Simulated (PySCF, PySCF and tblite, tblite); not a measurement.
# C2H10N2SSi2: a scan of pyramidal angle

How do energy and shieldings of C2H10N2SSi2 (`CS[Si@@]1(N)NC[SiH2]1`) change along pyramidal angle?

Programs: PySCF 2.14.0 with density-fitted response routines of our own, and tblite 0.8.0. All values are computed, except where a source is named. Atoms count from 0 throughout.

## 1. The molecule as given

17 atoms, charge 0, multiplicity 1; geometry from: force field or distance geometry start.

Bonds of the start (Å): C0–H7 1.10, C0–H8 1.10, C0–H9 1.08, C0–S1 1.82, C5–H13 1.10, C5–H14 1.09, C5–Si6 1.93, N3–H10 1.01, N3–H11 1.02, N4–C5 1.49, N4–H12 1.02, S1–Si2 2.08, Si2–N3 1.70, Si2–N4 1.68, Si2–Si6 2.20, Si6–H15 1.51, Si6–H16 1.49.

## 2. GFN2-xTB relaxation, start minimum

The job: settings as JSON, then the geometry in Å.

```
{"job": {"xc": "GFN2-xTB", "basis": "xTB", "kind": "relax"}, "charge": 0, "multiplicity": 1}
C      1.777600     0.171300     2.044100
S      0.902000     1.590000     1.311500
Si    -0.356000     0.759200    -0.121500
N     -0.599200     1.932300    -1.321500
N      0.493400    -0.391400    -1.011600
C     -0.555800    -1.413300    -1.310700
Si    -1.653600    -0.983200     0.220900
H      2.451100     0.537900     2.830500
H      1.067800    -0.528300     2.502300
H      2.362100    -0.350300     1.297600
H      0.266000     2.449300    -1.403000
H     -1.282200     2.605900    -0.988000
H      0.861200     0.056900    -1.845800
H     -0.176900    -2.443800    -1.291400
H     -1.091900    -1.247600    -2.249900
H     -1.364800    -1.839700     1.428100
H     -3.107700    -0.893000    -0.101400
```

Command:

```bash
$ OMP_NUM_THREADS=1 python ens_run.py task.json out
```

This one command runs the whole study; its stages follow in the order run.

The program printed:

```text
step      E/eV     max force
  0    -596.14521    2.518
  1    -596.38373    1.517
  2    -596.52079    0.863
  3    -596.60040    0.787
  4    -596.67427    0.694
  5    -596.73789    0.626
  6    -596.78941    0.569
  7    -596.82474    0.358
  8    -596.84392    0.332
  9    -596.86270    0.368
 10    -596.88226    0.361
 11    -596.89632    0.279
 12    -596.90840    0.245
 13    -596.92038    0.286
 14    -596.93165    0.298
 15    -596.94168    0.246
 16    -596.94870    0.186
 17    -596.95359    0.180
 18    -596.95838    0.205
 19    -596.96309    0.184
 20    -596.96801    0.187
 21    -596.97327    0.193
 22    -596.97901    0.196
 23    -596.98530    0.187
 24    -596.99153    0.157
 25    -596.99556    0.141
 26    -596.99847    0.142
 27    -597.00133    0.128
 28    -597.00460    0.158
 29    -597.00793    0.170
 30    -597.01077    0.141
 31    -597.01290    0.121
 32    -597.01459    0.093
 33    -597.01615    0.130
 34    -597.01770    0.112
 35    -597.01923    0.102
 36    -597.02101    0.116
 37    -597.02325    0.121
 38    -597.02559    0.154
 39    -597.02735    0.119
 40    -597.02845    0.081
 41    -597.02929    0.072
 42    -597.03031    0.121
 43    -597.03167    0.139
 44    -597.03304    0.102
 45    -597.03403    0.091
 46    -597.03472    0.053
 47    -597.03537    0.074
 48    -597.03604    0.067
 49    -597.03657    0.057
 50    -597.03684    0.052
 51    -597.03706    0.047
 52    -597.03731    0.039
 53    -597.03763    0.039
 54    -597.03793    0.038
 55    -597.03820    0.047
 56    -597.03844    0.050
 57    -597.03871    0.047
 58    -597.03903    0.043
 59    -597.03939    0.044
 60    -597.03974    0.043
 61    -597.04005    0.038
 62    -597.04037    0.047
 63    -597.04072    0.063
 64    -597.04107    0.059
 65    -597.04134    0.039
 66    -597.04151    0.033
 67    -597.04163    0.033
 68    -597.04177    0.034
 69    -597.04196    0.043
 70    -597.04219    0.051
 71    -597.04248    0.058
 72    -597.04288    0.077
 73    -597.04348    0.085
 74    -597.04438    0.082
 75    -597.04536    0.121
 76    -597.04626    0.107
 77    -597.04700    0.075
 78    -597.04752    0.045
 79    -597.04773    0.048
 80    -597.04796    0.050
 81    -597.04817    0.047
 82    -597.04842    0.042
 83    -597.04866    0.055
 84    -597.04891    0.050
 85    -597.04916    0.034
 86    -597.04931    0.028
 87    -597.04943    0.035
 88    -597.04958    0.043
 89    -597.04976    0.043
 90    -597.04998    0.038
 91    -597.05020    0.032
 92    -597.05040    0.033
 93    -597.05056    0.055
 94    -597.05076    0.046
 95    -597.05099    0.034
 96    -597.05132    0.039
 97    -597.05151    0.048
 98    -597.05201    0.061
 99    -597.05269    0.057
100    -597.05296    0.206
101    -597.05433    0.066
102    -597.05500    0.064
103    -597.05539    0.227
104    -597.05621    0.103
105    -597.05662    0.045
106    -597.05736    0.119
107    -597.05770    0.096
108    -597.05852    0.083
109    -597.05905    0.064
110    -597.05950    0.106
111    -597.05984    0.084
112    -597.06039    0.096
113    -597.06129    0.167
114    -597.06264    0.162
115    -597.06407    0.206
116    -597.06682    0.112
117    -597.06223    0.832
118    -597.07067    0.089
119    -597.07247    0.089
120    -597.04748    1.372
121    -597.07520    0.071
122    -597.07675    0.098
123    -597.06683    0.992
124    -597.07942    0.087
125    -597.08066    0.112
126    -597.08176    0.372
127    -597.08305    0.151
128    -597.08390    0.112
129    -597.08768    0.067
130    -597.08881    0.079
131    -597.08992    0.069
132    -597.09108    0.075
133    -597.09255    0.096
134    -597.09380    0.104
135    -597.09555    0.073
136    -597.09701    0.199
137    -597.09835    0.082
138    -597.09965    0.069
139    -597.10080    0.055
140    -597.10117    0.051
141    -597.10188    0.048
142    -597.10241    0.044
143    -597.10291    0.055
144    -597.10333    0.058
145    -597.10365    0.063
146    -597.10390    0.049
147    -597.10411    0.039
148    -597.10429    0.030
149    -597.10448    0.025
150    -597.10469    0.024
151    -597.10488    0.025
152    -597.10503    0.026
153    -597.10514    0.031
154    -597.10522    0.028
155    -597.10532    0.036
156    -597.10545    0.025
157    -597.10563    0.029
158    -597.10586    0.043
159    -597.10612    0.044
160    -597.10638    0.041
161    -597.10661    0.034
162    -597.10680    0.030
163    -597.10696    0.045
164    -597.10708    0.029
165    -597.10719    0.034
166    -597.10731    0.030
167    -597.10742    0.032
168    -597.10752    0.026
169    -597.10762    0.024
170    -597.10772    0.035
171    -597.10784    0.055
172    -597.10801    0.067
173    -597.10823    0.075
174    -597.10855    0.069
175    -597.10905    0.095
176    -597.10961    0.133
177    -597.11052    0.114
178    -597.11161    0.235
179    -597.11224    0.204
180    -597.11451    0.122
181    -597.11588    0.124
182    -597.11784    0.166
183    -597.11805    0.233
184    -597.11941    0.122
185    -597.12020    0.079
186    -597.12108    0.051
187    -597.12173    0.045
188    -597.12224    0.053
189    -597.12268    0.049
190    -597.12305    0.050
191    -597.12337    0.049
192    -597.12362    0.045
193    -597.12383    0.031
194    -597.12400    0.042
195    -597.12411    0.035
196    -597.12418    0.039
197    -597.12424    0.026
198    -597.12431    0.027
199    -597.12440    0.026
200    -597.12448    0.020
201    -597.12451    0.015
202    -597.12454    0.016
203    -597.12456    0.014
204    -597.12458    0.014
205    -597.12459    0.010
206    -597.12459    0.005
207    -597.12460    0.005
208    -597.12461    0.006
209    -597.12461    0.007
210    -597.12462    0.005
211    -597.12462    0.005
212    -597.12463    0.004
213    -597.12463    0.004
214    -597.12463    0.004
215    -597.12463    0.004
216    -597.12464    0.004
217    -597.12464    0.004
218    -597.12464    0.005
219    -597.12465    0.005
220    -597.12465    0.006
221    -597.12466    0.006
222    -597.12467    0.009
223    -597.12469    0.010
224    -597.12470    0.010
225    -597.12471    0.010
226    -597.12473    0.010
227    -597.12475    0.009
228    -597.12477    0.008
229    -597.12478    0.009
230    -597.12479    0.008
231    -597.12480    0.008
232    -597.12481    0.008
233    -597.12483    0.011
234    -597.12484    0.011
235    -597.12485    0.007
236    -597.12486    0.006
237    -597.12486    0.005
238    -597.12487    0.007
239    -597.12488    0.007
240    -597.12489    0.006
241    -597.12489    0.004
242    -597.12489    0.004
243    -597.12490    0.004
244    -597.12490    0.004
245    -597.12490    0.002
```

Gain 0.980 eV; displacement 0.57 Å root mean square.

## 3. Relaxed scan, pyramidal angle

The job: settings as JSON, then the geometry in Å.

```
{"job": {"xc": "GFN2-xTB", "basis": "xTB", "coordinate": [["t", [12, 2, 5, 4], 0.3333333333333333], ["t", [2, 5, 12, 4], 0.3333333333333333], ["t", [5, 12, 2, 4], 0.3333333333333333]], "kind": "drive"}, "charge": 0, "multiplicity": 1}
C      1.658488     0.049930     2.005875
S      1.078061     1.644017     1.357164
Si    -0.233521     0.901313    -0.198711
N     -0.580891     2.359968    -1.042741
N      0.495574    -0.323427    -1.161966
C     -0.353737    -1.508717    -1.175197
Si    -1.650781    -0.915034     0.119201
H      2.454759     0.261538     2.711992
H      0.840522    -0.458705     2.508296
H      2.034283    -0.555910     1.187413
H     -1.279067     2.377795    -1.766021
H     -0.532467     3.238019    -0.554322
H      1.274993    -0.291689    -1.798932
H      0.215366    -2.401917    -0.900002
H     -0.769642    -1.687869    -2.172713
H     -1.652606    -1.771947     1.310560
H     -3.006332    -0.905335    -0.439804
```

The program printed:

```text
point  coordinate     E/eV
  0      6.600     -597.12484
  1      8.500     -597.12451
```

## 4. Relaxed scan, pyramidal angle

job is that of step 3.

The program printed:

```text
point  coordinate     E/eV
  0      4.600     -597.12441
  1      2.400     -597.12329
  2      0.100     -597.12224
  3     -2.100     -597.12005
  4     -4.400     -597.11716
  5     -6.400     -597.11579
  6     -8.300     -597.11272
```

The highest point is number 6, 0.3 kcal/mol above the first.

## 5. Shieldings, coordinate held at -8.3: PBE0/pcSseg-1

The job: settings as JSON, then the geometry in Å.

```
{"job": {"kind": "nmr", "xc": "PBE0", "basis": "pcSseg-1", "every": 1, "pop": false}, "charge": 0, "multiplicity": 1}
C      1.647353     0.012334     1.971764
S      1.085562     1.623790     1.347987
Si    -0.250941     0.922762    -0.214106
N     -0.577738     2.399626    -1.029455
N      0.393643    -0.254496    -1.291838
C     -0.333723    -1.509906    -1.138723
Si    -1.651021    -0.903586     0.129561
H      2.429043     0.205893     2.699201
H      0.818466    -0.505770     2.445978
H      2.040840    -0.578229     1.150042
H     -1.263331     2.429554    -1.763800
H     -0.539815     3.266622    -0.521354
H      1.253734    -0.271509    -1.815529
H      0.315680    -2.312456    -0.773479
H     -0.736779    -1.839175    -2.101719
H     -1.662678    -1.736225     1.338991
H     -2.999807    -0.921873    -0.445102
```

The program printed:

```text
coarse grid: 15368 points
cycle   1  E = -1168.1976847997  dE =  6.872e-01  |g| = 5.543e-01  |ddm| = 3.796e+00
cycle   2  E = -1168.1426252774  dE =  5.506e-02  |g| = 7.472e-01  |ddm| = 1.274e+00
cycle   3  E = -1168.2675382688  dE = -1.249e-01  |g| = 8.320e-02  |ddm| = 8.347e-01
cycle   4  E = -1168.2690681319  dE = -1.530e-03  |g| = 3.434e-02  |ddm| = 1.336e-01
cycle   5  E = -1168.2693231605  dE = -2.550e-04  |g| = 9.386e-03  |ddm| = 4.060e-02
cycle   6  E = -1168.2693406931  dE = -1.753e-05  |g| = 3.353e-03  |ddm| = 1.101e-02
cycle   7  E = -1168.2693429434  dE = -2.250e-06  |g| = 7.223e-04  |ddm| = 3.777e-03
final grid: 133720 points
cycle   8  E = -1168.3052004900  dE = -2.370e-05  |g| = 9.943e-03  |ddm| = 2.619e-02
cycle   9  E = -1168.3051778687  dE =  2.262e-05  |g| = 1.388e-02  |ddm| = 2.145e-02
cycle  10  E = -1168.3052234507  dE = -4.558e-05  |g| = 1.031e-03  |ddm| = 1.358e-02
cycle  11  E = -1168.3052236662  dE = -2.155e-07  |g| = 3.329e-04  |ddm| = 1.217e-03
cycle  12  E = -1168.3052236894  dE = -2.319e-08  |g| = 5.709e-05  |ddm| = 3.087e-04
cycle  13  E = -1168.3052236901  dE = -6.860e-10  |g| = 2.364e-05  |ddm| = 7.926e-05
converged SCF energy = -1168.3052236901

GIAO shielding tensors (ppm)
atom      isotropic    diamagn.    paramagn.     s11        s22        s33       span
  0 C      174.537     252.034     -77.497    165.591    167.807    190.211     24.620
  1 S      627.424    1059.130    -431.706    556.952    582.335    742.985    186.033
  2 Si     345.134     878.689    -533.555    314.458    351.690    369.255     54.797
  3 N      226.078     317.113     -91.035    198.362    220.529    259.343     60.981
  4 N      195.956     326.469    -130.513    144.612    164.185    279.071    134.459
  5 C      159.243     248.862     -89.619    132.683    154.553    190.492     57.809
  6 Si     397.358     881.220    -483.862    320.279    390.769    481.026    160.747
  7 H       29.679      29.137       0.542     23.892     26.710     38.435     14.544
  8 H       29.657      31.484      -1.826     24.257     27.978     36.737     12.481
  9 H       29.668      32.191      -2.524     24.237     28.672     36.094     11.857
 10 H       30.658      30.335       0.323     23.513     26.631     41.830     18.317
 11 H       30.658      30.162       0.496     22.894     28.449     40.632     17.738
 12 H       30.239      33.816      -3.577     21.645     27.211     41.860     20.215
 13 H       28.909      30.731      -1.821     24.411     26.862     35.454     11.044
 14 H       28.777      29.349      -0.572     23.727     26.127     36.476     12.748
 15 H       27.133      30.181      -3.048     24.289     25.374     31.736      7.447
 16 H       27.350      30.009      -2.659     24.346     25.004     32.698      8.352
```

It took 33 s on 1 thread of Intel Xeon Platinum 8375C at 2.90GHz, shared host; peak memory 0.85 GiB.

In short: HOMO -6.50 eV, LUMO 0.07 eV; dipole 1.44 D.

## 6. Shieldings, coordinate held at 0.1: PBE0/pcSseg-1

The job: settings as JSON, then the geometry in Å.

```
{"job": {"kind": "nmr", "xc": "PBE0", "basis": "pcSseg-1", "every": 1, "pop": false}, "charge": 0, "multiplicity": 1}
C      1.659078     0.037329     1.997188
S      1.082748     1.635453     1.352797
Si    -0.239533     0.909537    -0.206064
N     -0.579102     2.376753    -1.035660
N      0.449950    -0.292408    -1.223618
C     -0.349386    -1.509760    -1.166560
Si    -1.652373    -0.909274     0.118180
H      2.452298     0.246149     2.707876
H      0.839353    -0.473908     2.494298
H      2.039753    -0.566228     1.179078
H     -1.271508     2.400635    -1.763841
H     -0.531716     3.251100    -0.541200
H      1.264603    -0.284965    -1.814997
H      0.252405    -2.367325    -0.849566
H     -0.761216    -1.754684    -2.151172
H     -1.658926    -1.761621     1.313231
H     -3.006865    -0.901385    -0.443133
```

The program printed:

```text
coarse grid: 15368 points
cycle   1  E = -1168.1981461376  dE =  6.913e-01  |g| = 5.533e-01  |ddm| = 3.796e+00
cycle   2  E = -1168.1446685826  dE =  5.348e-02  |g| = 7.422e-01  |ddm| = 1.253e+00
cycle   3  E = -1168.2677200851  dE = -1.231e-01  |g| = 8.182e-02  |ddm| = 8.115e-01
cycle   4  E = -1168.2691910326  dE = -1.471e-03  |g| = 3.412e-02  |ddm| = 1.308e-01
cycle   5  E = -1168.2694420269  dE = -2.510e-04  |g| = 9.335e-03  |ddm| = 4.009e-02
cycle   6  E = -1168.2694593295  dE = -1.730e-05  |g| = 3.332e-03  |ddm| = 1.094e-02
cycle   7  E = -1168.2694615657  dE = -2.236e-06  |g| = 7.080e-04  |ddm| = 3.817e-03
final grid: 133720 points
cycle   8  E = -1168.3055027980  dE = -2.343e-05  |g| = 1.000e-02  |ddm| = 2.724e-02
cycle   9  E = -1168.3054803098  dE =  2.249e-05  |g| = 1.391e-02  |ddm| = 2.133e-02
cycle  10  E = -1168.3055260237  dE = -4.571e-05  |g| = 1.018e-03  |ddm| = 1.344e-02
cycle  11  E = -1168.3055262325  dE = -2.088e-07  |g| = 3.383e-04  |ddm| = 1.204e-03
cycle  12  E = -1168.3055262564  dE = -2.392e-08  |g| = 5.816e-05  |ddm| = 3.126e-04
cycle  13  E = -1168.3055262571  dE = -6.944e-10  |g| = 2.417e-05  |ddm| = 7.905e-05
converged SCF energy = -1168.3055262571

GIAO shielding tensors (ppm)
atom      isotropic    diamagn.    paramagn.     s11        s22        s33       span
  0 C      174.044     251.849     -77.805    164.446    167.737    189.950     25.504
  1 S      630.645    1059.116    -428.472    560.234    588.591    743.110    182.876
  2 Si     345.914     878.721    -532.807    315.706    353.493    368.545     52.839
  3 N      226.514     317.231     -90.717    199.231    220.402    259.909     60.678
  4 N      196.922     326.301    -129.380    145.515    162.673    282.578    137.063
  5 C      159.148     248.508     -89.360    132.875    153.769    190.800     57.926
  6 Si     397.466     881.215    -483.749    320.755    391.419    480.223    159.468
  7 H       29.683      29.092       0.591     23.875     26.714     38.461     14.586
  8 H       29.669      31.397      -1.728     24.259     27.864     36.883     12.624
  9 H       29.585      32.051      -2.466     24.109     28.770     35.876     11.766
 10 H       30.704      30.416       0.288     23.547     26.655     41.909     18.362
 11 H       30.600      30.180       0.420     22.838     28.431     40.532     17.693
 12 H       30.345      33.744      -3.399     21.610     27.248     42.177     20.567
 13 H       28.863      30.439      -1.576     24.313     26.691     35.584     11.271
 14 H       28.778      29.392      -0.614     23.757     26.169     36.408     12.651
 15 H       27.125      30.182      -3.057     24.302     25.354     31.718      7.416
 16 H       27.381      29.999      -2.618     24.393     25.002     32.748      8.355
```

Run time: 31 s. Hardware: 1 thread of Intel Xeon Platinum 8375C at 2.90GHz, shared host; peak memory 0.84 GiB.

In short: HOMO -6.49 eV, LUMO 0.12 eV; dipole 1.59 D.

[end of part 1 of 3]
